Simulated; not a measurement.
# SbF₅: energies up the ladder, part 2 of 2

Wanted for SbF₅: energies up the ladder.

Gaussian bases. The steps go on from the part before.

**6. Single point, r2SCAN-D4/def2-TZVPPD**

The input, input.yaml:

```yaml
crystal:
  periodic: [false, false, false]
  atoms:
    - { symbol: F, position_ang: [1.66020192, -0.69847251, -0.42932801] }
    - { symbol: Sb, position_ang: [0.00183777, -0.00079234, 0.00079301] }
    - { symbol: F, position_ang: [-0.78132345, -1.65220918, -0.3402666] }
    - { symbol: F, position_ang: [0.78499777, 1.65069493, 0.34152652] }
    - { symbol: F, position_ang: [-0.60690435, -0.07241613, 1.74614037] }
    - { symbol: F, position_ang: [-1.04786966, 0.76836524, -1.31393529] }
basis:
  gaussian: { orbitals: def2-TZVPPD.json }
hamiltonian:
  xc: r2scan
  dispersion: d4
```

Launch:

```
> dft run input.yaml --threads 4 --pin off --max-ram 10240MiB --backend cpu --events-out ev --progress --plain --runs-dir out
```

Output:

```text
Warning: RAYON_NUM_THREADS=4 ignored (pool sized by the plan → 4); use --threads N
Engine: dft, x86_64-unknown-linux-gnu
Functional definition: r2SCAN
  parameter k0 = 0.174
  parameter k1 = 0.065
  parameter a1 = 4.9479
  exchange = r2scan_x(k0 = k0, k1 = k1, a1 = a1)
  correlation = r2scan_c
1398 factors; their error is unknown
mean field evaluation 1: about -20119.7587 eV, gradient 7.7e1 eV
mean field evaluation 2: about -20096.6859 eV, gradient 1.5e2 eV
mean field evaluation 4: about -20127.9415 eV, gradient 3.4e0 eV
mean field evaluation 8: about -20127.9722 eV, gradient 4.1e-1 eV
mean field evaluation 16: about -20127.9643 eV, gradient 7.6e-5 eV
mean field -20127.96428745 eV, -739.6890443397 hartree, gradient 7.6e-5 eV, S^2 0.000000; 0 other end points of the search recorded, 0 dependent functions left out
reference -20127.96431531 eV, -739.6890453634 hartree; 34, 34 occupied and 222, 222 virtual orbitals, 1398 factors
Total energy: -20127.99458165 eV, -739.6901576309 hartree
```

Run time: 7.9 s. Hardware: 4 threads of Intel Xeon at 2.10GHz (Emerald Rapids), shared host; peak memory 0.4 GiB.

**7. Single point, B3LYP-D4/def2-TZVPPD**

input.yaml, as its differences from that of step 6:

```diff
@@ -12,3 +12,3 @@
 hamiltonian:
-  xc: r2scan
+  xc: { name: B3LYP }
   dispersion: d4
```

Launch:

```
> dft run input.yaml --threads 4 --pin off --max-ram 10240MiB --backend cpu --events-out ev --progress --plain --runs-dir out
```

Output:

```text
Warning: RAYON_NUM_THREADS=4 ignored (pool sized by the plan → 4); use --threads N
[... 1 set-up line as earlier in the session ...]
Functional definition: B3LYP
  parameter a0 = 0.2
  parameter ax = 0.72
  parameter ac = 0.81
  exchange = (1 - a0 - ax)*slater_x + ax*b88_x + a0*exact_x
  correlation = (1 - ac)*vwn_rpa_c + ac*lyp_c
1468 factors; their error is unknown
mean field evaluation 1: about -20123.9554 eV, gradient 7.8e1 eV
mean field evaluation 2: about -20105.8444 eV, gradient 1.4e2 eV
mean field evaluation 4: about -20132.4454 eV, gradient 1.2e0 eV
mean field evaluation 8: about -20132.4590 eV, gradient 2.1e-2 eV
mean field evaluation 16: about -20132.5935 eV, gradient 2.6e-5 eV
mean field -20132.59347166 eV, -739.8591637214 hartree, gradient 2.6e-5 eV, S^2 0.000000; 0 other end points of the search recorded, 0 dependent functions left out
reference -20132.59379050 eV, -739.8591754386 hartree; 34, 34 occupied and 222, 222 virtual orbitals, 1468 factors
Total energy: -20132.80903588 eV, -739.8670855605 hartree
```

Run time: 15 s. Hardware: 4 threads of Intel Xeon at 2.10GHz (Emerald Rapids), shared host; peak memory 0.58 GiB.

**8. Single point, wB97M-V/def2-TZVPPD**

input.yaml, as its differences from that of step 7:

```diff
@@ -12,3 +12,2 @@
 hamiltonian:
-  xc: { name: B3LYP }
-  dispersion: d4
+  xc: { name: wB97M-V }
```

Launch:

```
> dft run input.yaml --threads 4 --pin off --max-ram 10240MiB --backend cpu --events-out ev --progress --plain --runs-dir out
```

Output (excerpt; [...] marks lines left out):

```text
Warning: RAYON_NUM_THREADS=4 ignored (pool sized by the plan → 4); use --threads N
[...]
Functional definition: wB97M-V
[...]
  gx(w, u) = 1 - cx + cx01*u + cx10*w
  gss(w, u) = css00 + css04*u^4 + css10*w + css20*w^2 + css43*w^4*u^3
  gos(w, u) = cos00 + cos10*w + (cos20 + cos21*u)*w^2 + (cos60 + cos61*u)*w^6
[...]
      + integral(e_c_pw_mod_opposite_spin*gos(b97_w_opposite, b97_u_opposite)) + vv10(b, c)
1448 factors; their error is unknown
369 factors; integrals over basis functions are off by at most 2.6e-5 eV
[...]
mean field -20126.58744397 eV, -739.6384462750 hartree, gradient 5.4e-5 eV, S^2 0.000000; 0 other end points of the search recorded, 0 dependent functions left out
reference -20126.58753049 eV, -739.6384494545 hartree; 34, 34 occupied and 222, 222 virtual orbitals, 1448 factors
Total energy: -20126.58753049 eV, -739.6384494545 hartree
```

It took 19 s on 4 threads of Intel Xeon at 2.10GHz (Emerald Rapids), shared host; peak memory 0.77 GiB.

**9. Single point, B2PLYP/def2-TZVPPD**

input.yaml, as its differences from that of step 8:

```diff
@@ -12,2 +12,2 @@
 hamiltonian:
-  xc: { name: wB97M-V }
+  xc: { name: B2PLYP }
```

Launch:

```
> dft run input.yaml --threads 4 --pin off --max-ram 10240MiB --backend cpu --events-out ev --progress --plain --runs-dir out
```

Output (excerpt; [...] marks lines left out):

```text
Warning: RAYON_NUM_THREADS=4 ignored (pool sized by the plan → 4); use --threads N
[...]
Functional definition: B2PLYP
[...]
1793 factors; integrals over basis functions are off by at most 7.7e-4 eV
[...]
mean field -20103.91810763 eV, -738.8053635304 hartree, gradient 9.4e-6 eV, S^2 0.000000; 0 other end points of the search recorded, 0 dependent functions left out
9 core orbitals not correlated: weight in the atoms' cores, before any rotation towards them, 1.000 or more for the frozen orbitals, at most 0.000 for the correlated occupied ones
reference -20103.91830769 eV, -738.8053708823 hartree; 25, 25 occupied and 222, 222 virtual orbitals, 1793 factors
second order -52.55463616 eV of doubles, -0.00000000 eV of singles
Total energy: -20118.10805945 eV, -739.3268346415 hartree
```

Wall time 17 s (4 threads of Intel Xeon at 2.10GHz (Emerald Rapids), shared host); peak memory 0.85 GiB.

**10. Single point, LDA/def2-TZVPPD**

input.yaml, as its differences from that of step 9:

```diff
@@ -12,2 +12,2 @@
 hamiltonian:
-  xc: { name: B2PLYP }
+  xc: lda
```

Launch:

```
> dft run input.yaml --threads 4 --pin off --max-ram 10240MiB --backend cpu --events-out ev --progress --plain --runs-dir out
```

Output:

```text
Warning: RAYON_NUM_THREADS=4 ignored (pool sized by the plan → 4); use --threads N
[... 1 set-up line as earlier in the session ...]
Functional definition: SPW92
  exchange = slater_x
  correlation = pw_c
1398 factors; their error is unknown
mean field evaluation 1: about -20027.1215 eV, gradient 7.5e1 eV
mean field evaluation 2: about -19994.7139 eV, gradient 1.7e2 eV
mean field evaluation 4: about -20034.9279 eV, gradient 6.9e0 eV
mean field evaluation 8: about -20035.0134 eV, gradient 3.9e-1 eV
mean field evaluation 16: about -20035.0059 eV, gradient 1.5e-4 eV
mean field -20035.00586135 eV, -736.2728851898 hartree, gradient 6.8e-5 eV, S^2 0.000000; 0 other end points of the search recorded, 0 dependent functions left out
reference -20035.00593201 eV, -736.2728877867 hartree; 34, 34 occupied and 222, 222 virtual orbitals, 1398 factors
Total energy: -20035.00593201 eV, -736.2728877867 hartree
```

Run time: 2.6 s. Hardware: 4 threads of Intel Xeon at 2.10GHz (Emerald Rapids), shared host; peak memory 0.37 GiB.

**11. Single point, PBE0-D4/def2-SVPD**

input.yaml, as its differences from that of step 10:

```diff
@@ -10,4 +10,5 @@
 basis:
-  gaussian: { orbitals: def2-TZVPPD.json }
+  gaussian: { orbitals: def2-SVPD }
 hamiltonian:
-  xc: lda
+  xc: pbe0
+  dispersion: d4
```

Launch:

```
> dft run input.yaml --threads 4 --pin off --max-ram 10240MiB --backend cpu --events-out ev --progress --plain --runs-dir out
```

Output:

```text
Warning: RAYON_NUM_THREADS=4 ignored (pool sized by the plan → 4); use --threads N
[... 2 set-up lines as earlier in the session ...]
  parameter a = 0.25
[... 2 set-up lines as earlier in the session ...]
  exchange = (1 - a)*pbe_x(kappa = kappa, mu = beta*pi^2/3) + a*exact_x
[... 1 set-up line as earlier in the session ...]
1341 factors; their error is unknown
mean field evaluation 1: about -20092.8025 eV, gradient 6.9e1 eV
mean field evaluation 2: about -20081.9532 eV, gradient 1.1e2 eV
mean field evaluation 4: about -20100.4263 eV, gradient 5.3e-1 eV
mean field evaluation 8: about -20100.5988 eV, gradient 4.3e-2 eV
mean field -20100.59880093 eV, -738.6833812589 hartree, gradient 7.0e-5 eV, S^2 0.000000; 0 other end points of the search recorded, 0 dependent functions left out
reference -20100.59883676 eV, -738.6833825758 hartree; 34, 34 occupied and 113, 113 virtual orbitals, 1341 factors
Total energy: -20100.70934986 eV, -738.6874438571 hartree
```

It took 2.6 s on 4 threads of Intel Xeon at 2.10GHz (Emerald Rapids), shared host; peak memory 0.32 GiB.

**12. Single point, PBE-D4/def2-SVPD**

input.yaml, as its differences from that of step 11:

```diff
@@ -12,3 +12,3 @@
 hamiltonian:
-  xc: pbe0
+  xc: pbe
   dispersion: d4
```

Launch:

```
> dft run input.yaml --threads 4 --pin off --max-ram 10240MiB --backend cpu --events-out ev --progress --plain --runs-dir out
```

Output (excerpt; [...] marks lines left out):

```text
Warning: RAYON_NUM_THREADS=4 ignored (pool sized by the plan → 4); use --threads N
[... 6 set-up lines as earlier in the session ...]
1289 factors; their error is unknown
mean field evaluation 1: about -20091.4685 eV, gradient 7.7e1 eV
mean field evaluation 2: about -20057.9241 eV, gradient 1.7e2 eV
mean field evaluation 4: about -20100.8083 eV, gradient 6.8e0 eV
mean field evaluation 8: about -20100.8850 eV, gradient 2.2e-2 eV
mean field -20100.84643587 eV, -738.6924816752 hartree, gradient 8.7e-5 eV, S^2 0.000000; 0 other end points of the search recorded, 0 dependent functions left out
reference -20100.84648337 eV, -738.6924834207 hartree; 34, 34 occupied and 113, 113 virtual orbitals, 1289 factors
Total energy: -20100.97876875 eV, -738.6973448190 hartree
```

Wall time 1.8 s (4 threads of Intel Xeon at 2.10GHz (Emerald Rapids), shared host); peak memory 0.2 GiB.

**13. Geometries side by side**

```
              level  F1–Sb2 (Å)  Sb2–F3 (Å)  Sb2–F4 (Å)  rotational constants (MHz)  dipole (D)  highest frequency (cm⁻¹)  CPU time
PBE0-D4/def2-TZVPPD      1.8498      1.8593      1.8593        2591.2, 2208.4, 2208        0.00                       721   2.7 min
```

Constants are for the commonest isotopes at the equilibrium geometry; times are CPU times of the relaxations.

**14. Total energies**

```
                level  energy (eV)  CPU time
   PBE-D4/def2-TZVPPD  -20118.0996      14 s
r2SCAN-D4/def2-TZVPPD  -20127.9946      21 s
 B3LYP-D4/def2-TZVPPD  -20132.8090      26 s
  wB97M-V/def2-TZVPPD  -20126.5875      47 s
   B2PLYP/def2-TZVPPD  -20118.1081      43 s
      LDA/def2-TZVPPD  -20035.0059     7.8 s
    PBE0-D4/def2-SVPD  -20100.7093     7.9 s
     PBE-D4/def2-SVPD  -20100.9788     5.4 s
```

**15. What came out**

The summary covers parts 1 to 2.

| quantity | value |
| --- | --- |
| F1–Sb2 at PBE0-D4/def2-TZVPPD | 1.850 Å |
| Sb2–F3 at PBE0-D4/def2-TZVPPD | 1.859 Å |
| Sb2–F4 at PBE0-D4/def2-TZVPPD | 1.859 Å |
| frequencies at PBE0-D4/def2-TZVPPD | 94 to 721 cm⁻¹ |
| energy at PBE-D4/def2-SVPD | -20100.979 eV |

In words: No mode is imaginary, so the geometry is a minimum. These totals serve in differences with atoms or fragments at the same level; alone they don't rank the methods. Heavy atoms carry effective core potentials in def2 sets, and spin-orbit coupling is left out.
